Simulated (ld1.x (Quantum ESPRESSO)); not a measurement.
# A TM potential for fermium, from input to tests

Task: generate the file, and judge it by its errors in other configurations, its logarithmic derivatives, its ghosts and its cutoff.

Method: ld1.x (Quantum ESPRESSO) 7.5, revPBE, scalar-relativistic.

### 1 The atom and the settings

The settings as typed:

- element: fermium (Fm, Z = 100)
- type: norm-conserving Troullier–Martins (Kleinman–Bylander form)
- frozen core: [Rn]
- valence charge: 14
- reference configuration: 5f12 6d0 7s1 7p0 (charge +1)
- partial waves: 7s (bound): rc 3.15 bohr; 7p (bound, empty): rc 4.20 bohr; 5f (bound): rc 1.30 bohr; 6d (bound, empty): rc 2.15 bohr
- local potential: the d channel
- core correction: a·sin(br)/r model core inside 1.20 bohr

An earlier all-electron run gives the scale for the radii.

All-electron outer shells of the reference configuration (revPBE, scalar-relativistic, ld1.x):

```tsv
shell	level (eV)	outermost node (bohr)	outermost maximum (bohr)
6s	-66.88	0.66	1.14
6p	-31.70	0.76	1.39
5f	-11.74	0.37	0.82
7s	-9.42	1.50	3.03
6d	-6.10	0.91	2.21
7p	-5.08	1.96	4.35
```

### 2 The generation run

File Fm.in:

```
 &input
   title='Fm', zed=100., rel=1, dft='REVPBE', iswitch=3,
   config='[Rn] 5f12 6d0 7s1 7p0',
   nld=4, rlderiv=4.55, eminld=-3.0, emaxld=5.0, deld=0.02
 /
 &inputp
   pseudotype=2, tm=.true., lloc=2,
   nlcc=.true., rcore=1.20,
   file_pseudopw='Fm.UPF', file_wfcaegen='ae.wfc', file_wfcncgen='nc.wfc', file_beta='beta', file_chi='chi'
 /
4
7S  1  0   1.00   0.00  3.15  3.15  0.0
7P  2  1   0.00   0.00  4.20  4.20  0.0
5F  4  3  12.00   0.00  1.30  1.30  0.0
6D  3  2   0.00   0.00  2.15  2.15  0.0
 &test
   configts(1)='5f12 6d0 7s1 7p0'
 /
```

Launch:

```sh
$ ld1.x < Fm.in > Fm.out
```

What the program wrote to Fm.out (without the banner and most projector matrices):

```text
     Program LD1 v.7.5
     --------------------------- All-electron run ----------------------------

     Fm
     scalar relativistic calculation

     atomic number is100.00
     dft =REVPBE   lsd =0 sic =0 latt =0  beta=0.20 tr2=1.0E-14
     Exchange-correlation= REVPBE
                           (   1   4   4   4   0   0   0)
     mesh =1297 r(mesh) =  98.97129 a.u. xmin = -7.00 dx = 0.01250
     1 Ry =  13.60569312 eV, c = 137.03599908

     n l     nl                  e(Ry)          e(Ha)          e(eV)
     1 0     1S 1( 2.00)    -10510.5756     -5255.2878   -143003.6664
     2 0     2S 1( 2.00)     -2031.2343     -1015.6171    -27636.3505
     2 1     2P 1( 6.00)     -1627.9908      -813.9954    -22149.9434
     3 0     3S 1( 2.00)      -526.3662      -263.1831     -7161.5775
     3 1     3P 1( 6.00)      -416.7000      -208.3500     -5669.4927
     4 0     4S 1( 2.00)      -140.6679       -70.3340     -1913.8844
     4 1     4P 1( 6.00)      -105.0332       -52.5166     -1429.0489
     3 2     3D 1(10.00)      -334.6101      -167.3050     -4552.6018
     5 0     5S 1( 2.00)       -32.6294       -16.3147      -443.9458
     5 1     5P 1( 6.00)       -21.2283       -10.6142      -288.8260
     4 2     4D 1(10.00)       -73.7525       -36.8763     -1003.4544
     6 0     6S 1( 2.00)        -4.9157        -2.4578       -66.8813
     5 2     5D 1(10.00)       -10.5281        -5.2641      -143.2425
     4 3     4F 1(14.00)       -42.1173       -21.0586      -573.0350
     6 1     6P 1( 6.00)        -2.3298        -1.1649       -31.6983
     5 3     5F 1(12.00)        -0.8629        -0.4314       -11.7398
     6 2     6D 1( 0.00)        -0.4484        -0.2242        -6.1012
     7 0     7S 1( 1.00)        -0.6924        -0.3462        -9.4199
     7 1     7P 1( 0.00)        -0.3736        -0.1868        -5.0836

     final scf error:  8.6E-15 reached in  29 iterations

     Etot =  -69468.165422 Ry,  -34734.082711 Ha, -945162.540545 eV

     Ekin =   85383.993958 Ry,   42691.996979 Ha, 1161708.419413 eV
     Encl = -179234.854262 Ry,  -89617.427131 Ha,-2438614.424039 eV
     Eh   =   25485.660259 Ry,   12742.830129 Ha,  346750.072516 eV
     Exc  =   -1102.965376 Ry,    -551.482688 Ha,  -15006.608435 eV

     normalization and overlap integrals

     s(1S/1S) =  1.000000  <r> =   0.0120  <r2> =    0.0002  r(max) =   0.0069
     s(2S/2S) =  1.000000  <r> =   0.0502  <r2> =    0.0030  r(max) =   0.0421
     s(2P/2P) =  1.000000  <r> =   0.0481  <r2> =    0.0028  r(max) =   0.0372
     s(3S/3S) =  1.000000  <r> =   0.1299  <r2> =    0.0194  r(max) =   0.1203
     s(3P/3P) =  1.000000  <r> =   0.1364  <r2> =    0.0216  r(max) =   0.1249
     s(4S/4S) =  1.000000  <r> =   0.2790  <r2> =    0.0878  r(max) =   0.2678
     s(4P/4P) =  1.000000  <r> =   0.3047  <r2> =    0.1054  r(max) =   0.2886
     s(3D/3D) =  1.000000  <r> =   0.1247  <r2> =    0.0181  r(max) =   0.1023
     s(5S/5S) =  1.000000  <r> =   0.5661  <r2> =    0.3582  r(max) =   0.5392
     s(5P/5P) =  1.000000  <r> =   0.6434  <r2> =    0.4645  r(max) =   0.6110
     s(4D/4D) =  1.000000  <r> =   0.3149  <r2> =    0.1139  r(max) =   0.2922
     s(6S/6S) =  1.000000  <r> =   1.2508  <r2> =    1.7503  r(max) =   1.1415
     s(5D/5D) =  1.000000  <r> =   0.7434  <r2> =    0.6276  r(max) =   0.6753
     s(4F/4F) =  1.000000  <r> =   0.3047  <r2> =    0.1078  r(max) =   0.2484
     s(6P/6P) =  1.000000  <r> =   1.6041  <r2> =    2.9083  r(max) =   1.3942
     s(5F/5F) =  1.000000  <r> =   1.1164  <r2> =    1.5561  r(max) =   0.8248
     s(6D/6D) =  1.000000  <r> =   3.0666  <r2> =   11.3236  r(max) =   2.2141
     s(7S/7S) =  1.000000  <r> =   3.5106  <r2> =   13.8943  r(max) =   3.0263
     s(7P/7P) =  1.000000  <r> =   5.0508  <r2> =   28.7058  r(max) =   4.3485

     ------------------------ End of All-electron run ------------------------

     --------------------- Generating NC pseudopotential ---------------------

      Generating local pot.: lloc=2, matching radius rcloc =   2.1500

      Computing core charge for nlcc:

       r > 1.20 : true rho core
       r < 1.20 : rho core = a sin(br)/r    a=  12.41  b=   1.98

      Integrated core pseudo-charge :  14.00

      Wfc   7S  rcut= 3.142  Using Troullier-Martins method

      Wfc   7P  rcut= 4.241  Using Troullier-Martins method

      Wfc   5F  rcut= 1.310  Using Troullier-Martins method

     ------------------- End of pseudopotential generation -------------------

     [... the all-electron block is printed once more ...]


     Computing logarithmic derivative in   4.54305
     Computing logarithmic derivative in   4.54305
     Computing the partial wave expansion
     R is outside the sphere for l=    0 j= 0.00
     R is outside the sphere for l=    1 j= 0.00
       no projector for channel:   2
     R is outside the sphere for l=    3 j= 0.00

     ---------------------- Testing the pseudopotential ----------------------

     Fm
     scalar relativistic calculation

     atomic number is100.00   valence charge is 14.00
     dft =REVPBE   lsd =0 sic =0 latt =0  beta=0.20 tr2=1.0E-14
     mesh =1297 r(mesh) =  98.97129 xmin = -7.00 dx = 0.01250

     n l     nl             e AE (Ry)        e PS (Ry)    De AE-PS (Ry)
     4 3     5F   1(12.00)       -0.86286       -0.86284       -0.00001
     3 2     6D   1( 0.00)       -0.44843       -0.44843       -0.00000
     1 0     7S   1( 1.00)       -0.69235       -0.69235        0.00000
     2 1     7P   1( 0.00)       -0.37363       -0.37363        0.00000

     eps = 1.9E-15  iter =  8

     Etot =  -69468.165422 Ry,  -34734.082711 Ha, -945162.540545 eV
     Etotps =  -152.626655 Ry,     -76.313327 Ha,   -2076.591426 eV

     Ekin =     219.199814 Ry,     109.599907 Ha,    2982.365404 eV
     Encl =    -277.921002 Ry,    -138.960501 Ha,   -3781.307860 eV
     Ehrt =     125.117901 Ry,      62.558950 Ha,    1702.315764 eV
     Ecxc =     -45.365989 Ry,     -22.682994 Ha,    -617.235724 eV
     (Ecc =     -19.099088 Ry,      -9.549544 Ha,    -259.856330 eV)
     Epseu=    -173.657379 Ry,     -86.828690 Ha,   -2362.729010 eV

     ---------------------- End of pseudopotential test ----------------------
```

Run time: 3.6 s. Hardware: 1 thread, shared host. (Generation and the later configuration tests together.)

Partial waves on a coarse radial grid (AE all-electron, PS pseudo):

| r (bohr) | 5f AE | 5f PS |
| --- | --- | --- |
| 0.210 | -0.5369 | 0.0418 |
| 0.420 | 0.2297 | 0.4074 |
| 0.630 | 0.8822 | 0.9113 |
| 0.840 | 1.0244 | 1.0516 |
| 1.050 | 0.9335 | 0.9378 |
| 1.260 | 0.7833 | 0.7833 |
| 1.470 | 0.6373 | 0.6373 |
| 1.680 | 0.5130 | 0.5130 |
| 1.890 | 0.4121 | 0.4121 |
| 2.100 | 0.3315 | 0.3315 |
| 2.310 | 0.2677 | 0.2677 |
| 2.520 | 0.2170 | 0.2170 |
| 2.730 | 0.1767 | 0.1767 |
| 2.940 | 0.1446 | 0.1446 |
| 3.150 | 0.1187 | 0.1187 |
| 3.360 | 0.0978 | 0.0978 |
| 3.570 | 0.0808 | 0.0808 |
| 3.780 | 0.0669 | 0.0669 |
| 3.990 | 0.0555 | 0.0555 |
| 4.200 | 0.0461 | 0.0461 |
| 4.410 | 0.0383 | 0.0383 |
| 4.620 | 0.0319 | 0.0319 |
| 4.830 | 0.0266 | 0.0266 |
| 5.040 | 0.0222 | 0.0222 |
| 5.250 | 0.0185 | 0.0185 |
| 5.460 | 0.0155 | 0.0155 |

[end of part 1 of 2]
